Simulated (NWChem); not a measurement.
```tsv
	SMILES	formula	geometry optimised at
A	N#P	PN	PBE0/def2-SVP
B	C(F)(F)C	C2H4F2	PBE0/def2-SVP
C	c1ncncn1	C3H3N3	PBE0/def2-SVP
D	C1OCOCO1	C3H6O3	PBE0/def2-SVP
```

Question: Rank by dipole moment, lowest first, as NWChem gives it at BLYP/def2-TZVPD. Flexible species stand in one conformer each, which need not be the lowest.

Answer: C (0.00 D), D (1.74 D), B (2.10 D), A (2.77 D)
